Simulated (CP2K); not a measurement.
# AlBNH4F (SMILES [NH2][AlH][BH]F) at PM3

Aim: the vertical ionisation energy of AlBNH4F at PM3, from 2 runs. Input form: an ASE script.

Program for the calculation: CP2K 2026.2.

3 further runs of the same task are left out: 3 set aside as unsound or not needed.

### 1 Starting point

The species is AlBNH4F (8 atoms), meant as a singlet with charge 0. SMILES: `[NH2][AlH][BH]F`. The coordinates come from a PBE0-D4/def2-TZVP relaxation. This is one conformer, not always the lowest.

Bond lengths: N1–Al2 1.770 Å, Al2–B3 2.169 Å, B3–F4 1.330 Å, N1–H5 1.008 Å, N1–H6 1.008 Å, Al2–H7 1.590 Å, B3–H8 1.208 Å. Angles: N1–Al2–B3 116.8°, Al2–B3–F4 118.5°, N1–Al2–H7 116.9°, B3–Al2–H7 126.3°, Al2–N1–H5 125.6°, Al2–N1–H6 124.3°, Al2–B3–H8 127.4°, F4–B3–H8 114.1°, H5–N1–H6 110.2°.

### 2 Energy and forces at PM3

Contents of cp2k_ase.py:

```python
import numpy as np
from ase import Atoms
from ase.calculators.cp2k import CP2K

atoms = Atoms(['N', 'Al', 'B', 'F', 'H', 'H', 'H', 'H'],
              positions=[(-1.034900, 1.238000, 0.178100),
                         (0.358400, 0.247200, 0.637000),
                         (0.824000, -1.438600, -0.645900),
                         (0.022100, -1.693000, -1.675500),
                         (-1.365500, 2.050100, 0.674400),
                         (-1.614500, 1.063500, -0.627700),
                         (1.149400, 0.679500, 1.946200),
                         (1.753200, -2.203800, -0.542400)])
atoms.set_cell([11.4, 12.3, 11.6])
atoms.center()
inp = """
&FORCE_EVAL
   METHOD QUICKSTEP
   &DFT
      ! Quickstep
      &QS
         METHOD PM3
         EPS_DEFAULT 1.0E-10
         &SE
            &COULOMB
               CUTOFF [angstrom] 50
               RC_RANGE [angstrom] 0
            &END COULOMB
            &EXCHANGE
               CUTOFF [angstrom] 50
               RC_RANGE [angstrom] 0
            &END EXCHANGE
         &END SE
      &END QS
      &POISSON
         PERIODIC NONE
         POISSON_SOLVER ANALYTIC
      &END POISSON
      &SCF
         SCF_GUESS ATOMIC
         EPS_SCF 1.0E-06
         MAX_SCF 50
         &OT
            MINIMIZER DIIS
            PRECONDITIONER FULL_ALL
         &END OT
         &OUTER_SCF
            EPS_SCF 1.0E-06
            MAX_SCF 5
         &END OUTER_SCF
      &END SCF
      &PRINT
         &MOMENTS
            PERIODIC F
            REFERENCE COM
            MAX_MOMENT 1
         &END MOMENTS
         &MO_CUBES
            NLUMO 1
            NHOMO -1
            WRITE_CUBE F
         &END MO_CUBES
         &HIRSHFELD OFF
         &END HIRSHFELD
      &END PRINT
   &END DFT
   ! structure
   &SUBSYS
   &END SUBSYS
&END FORCE_EVAL
"""
cp2k = CP2K(command="cp2k.psmp -s", label="gas", inp=inp, basis_set=None, basis_set_file=None, potential_file=None, pseudo_potential=None, xc=None, cutoff=None, max_scf=None, charge=None, uks=False,
            force_eval_method=None, print_level="LOW", poisson_solver=None, stress_tensor=False)
atoms.calc = cp2k
e = atoms.get_potential_energy()
f = atoms.get_forces()
print(f"energy = {e:.6f} eV")
print("forces (eV/angstrom):")
for s, v in zip(atoms.get_chemical_symbols(), f):
    print(f"{s:2s} {v[0]:10.5f} {v[1]:10.5f} {v[2]:10.5f}")
```

Started as:

```
$ OMP_NUM_THREADS=1 python cp2k_ase.py
```

Log:

```text
energy = -771.970478 eV
forces (eV/angstrom):
N     0.13050   -0.21671   -0.08302
Al   -0.65132    0.19898   -0.49650
B     0.33439   -0.33634    0.00193
F    -0.12709    0.66472    0.56048
H     0.25560   -0.59391   -0.34222
H     0.37051    0.16394    0.56300
H    -0.09930   -0.44156   -0.57023
H    -0.21328    0.56089    0.36657
```

gas.out, cut to the lines that bear on the results:

```text
CP2K| version string:                                       CP2K version 2026.2
[...]
 GLOBAL| Method name                                                        CP2K
[...]
 GLOBAL| Run type                                                   ENERGY_FORCE
[...]
 *** WARNING in qs_kind_types.F:2264 :: Information provided in the input ***
 *** file regarding BASIS for KIND <N> will be ignored!                   ***
 *** WARNING in qs_kind_types.F:2264 :: Information provided in the input ***
 *** file regarding BASIS for KIND <Al> will be ignored!                  ***
 *** WARNING in qs_kind_types.F:2264 :: Information provided in the input ***
 *** file regarding BASIS for KIND <B> will be ignored!                   ***
 *** WARNING in qs_kind_types.F:2264 :: Information provided in the input ***
 *** file regarding BASIS for KIND <F> will be ignored!                   ***
 *** WARNING in qs_kind_types.F:2264 :: Information provided in the input ***
[... 68 lines left out ...]
  Step     Update method      Time    Convergence         Total energy    Change
[...]
  *** SCF run converged in     9 steps ***
[...]
 SE_DIPOLE| Moment [Debye]          2.01257274      -2.06741435       0.05338888
 SE_DIPOLE| Derivative [a.u.]       0.00000000       0.00000000       0.00000000
 *** WARNING in qs_scf_post_se.F:140 :: Printing of MO cube files not ***
 *** implemented for Semi-Empirical method.                           ***
 ENERGY| Total FORCE_EVAL ( QS ) energy [hartree]            -28.369394293603150
[...]
```

It took 1.7 s on 1 thread of Intel Xeon 6975P-C (Granite Rapids), shared host; peak memory 0.18 GiB.

### 3 The doublet cation, same level

Contents of job.py:

```python
import numpy as np
from ase import Atoms
from ase.calculators.cp2k import CP2K

atoms = Atoms(['N', 'Al', 'B', 'F', 'H', 'H', 'H', 'H'],
              positions=[(-1.034900, 1.238000, 0.178100),
                         (0.358400, 0.247200, 0.637000),
                         (0.824000, -1.438600, -0.645900),
                         (0.022100, -1.693000, -1.675500),
                         (-1.365500, 2.050100, 0.674400),
                         (-1.614500, 1.063500, -0.627700),
                         (1.149400, 0.679500, 1.946200),
                         (1.753200, -2.203800, -0.542400)])
atoms.set_cell([11.4, 12.3, 11.6])
atoms.center()
template = """
&FORCE_EVAL
    METHOD QUICKSTEP
    &DFT
        CHARGE 1
        MULTIPLICITY 2
        UKS T
        &QS
            METHOD PM3
            EPS_DEFAULT 1.0E-10
            &SE
                &COULOMB
                    CUTOFF [angstrom] 50
                    RC_RANGE [angstrom] 0
                &END COULOMB
                &EXCHANGE
                    CUTOFF [angstrom] 50
                    RC_RANGE [angstrom] 0
                &END EXCHANGE
            &END SE
        &END QS
        &POISSON
            PERIODIC NONE
            POISSON_SOLVER ANALYTIC
        &END POISSON
        &SCF
            SCF_GUESS ATOMIC
            EPS_SCF 1.0E-06
            MAX_SCF 80
            &DIAGONALIZATION
                ALGORITHM STANDARD
            &END DIAGONALIZATION
            &MIXING
                METHOD DIRECT_P_MIXING
                ALPHA 0.4
            &END MIXING
        &END SCF
        &PRINT
            &MOMENTS
                PERIODIC F
                REFERENCE COM
                MAX_MOMENT 1
            &END MOMENTS
            &MO ON
                ENERGIES T
                OCCUPATION_NUMBERS T
                NDIGITS 6
                &EACH
                    QS_SCF 0
                &END EACH
                ADD_LAST NUMERIC
            &END MO
            &HIRSHFELD OFF
            &END HIRSHFELD
        &END PRINT
    &END DFT
    &SUBSYS
    &END SUBSYS
&END FORCE_EVAL
"""
calculator = CP2K(command="cp2k.psmp -s", label="molecule", inp=template, basis_set=None, basis_set_file=None, potential_file=None, pseudo_potential=None, xc=None, cutoff=None, max_scf=None, charge=None, uks=False,
            force_eval_method=None, print_level="LOW", poisson_solver=None, stress_tensor=False)
atoms.calc = calculator
print("E / eV:", round(atoms.get_potential_energy(), 6))
forces = atoms.get_forces()
print(np.array2string(forces, precision=5, suppress_small=True))
print("largest force / (eV/A): %.4f" % np.linalg.norm(forces, axis=1).max())
```

Started as:

```
$ OMP_NUM_THREADS=1 python job.py
```

Log:

```text
E / eV: -763.464129
[[-0.57061  0.42722 -0.16087]
 [-0.27088  0.45182  0.19218]
 [-0.72698 -2.47815 -3.20918]
 [ 0.93776  1.45992  2.396  ]
 [ 0.18335 -0.46814 -0.29075]
 [ 0.32918  0.17435  0.53228]
 [-0.06895 -0.20644 -0.29243]
 [ 0.18712  0.63942  0.83278]]
largest force / (eV/A): 4.1193
```

molecule.out, cut to the lines that bear on the results:

```text
CP2K| version string:                                       CP2K version 2026.2
[...]
 GLOBAL| Method name                                                        CP2K
[...]
 GLOBAL| Run type                                                   ENERGY_FORCE
[...]
 *** WARNING in qs_kind_types.F:2264 :: Information provided in the input ***
 *** file regarding BASIS for KIND <N> will be ignored!                   ***
 *** WARNING in qs_kind_types.F:2264 :: Information provided in the input ***
 *** file regarding BASIS for KIND <Al> will be ignored!                  ***
 *** WARNING in qs_kind_types.F:2264 :: Information provided in the input ***
 *** file regarding BASIS for KIND <B> will be ignored!                   ***
 *** WARNING in qs_kind_types.F:2264 :: Information provided in the input ***
 *** file regarding BASIS for KIND <F> will be ignored!                   ***
 *** WARNING in qs_kind_types.F:2264 :: Information provided in the input ***
[... 62 lines left out ...]
  Step     Update method      Time    Convergence         Total energy    Change
[...]
  *** SCF run converged in    35 steps ***
[...]
 SE_DIPOLE| Moment [Debye]          0.45419857       0.39462400       1.07171959
 SE_DIPOLE| Derivative [a.u.]       0.00000000       0.00000000       0.00000000
 ENERGY| Total FORCE_EVAL ( QS ) energy [hartree]            -28.056791711407339
[...]
```

It took 1.5 s on 1 thread of Intel Xeon 6975P-C (Granite Rapids), shared host; peak memory 0.18 GiB.

### 4 Outcome

Level: PM3.

```
                                          quantity           value
                     singlet AlBNH4F: total energy    -28.36939 Eh
                    singlet AlBNH4F: dipole moment          2.89 D
                singlet AlBNH4F: heat of formation  -34.2 kcal/mol
                      doublet cation: total energy    -28.05679 Eh
doublet cation: HOMO energy (highest over α and β)       -14.64 eV
                 doublet cation: heat of formation  162.0 kcal/mol
vertical ionisation energy (to the doublet cation)        8.506 eV
```

**Reading.** The vertical ionisation energy comes to 8.51 eV (196 kcal/mol).
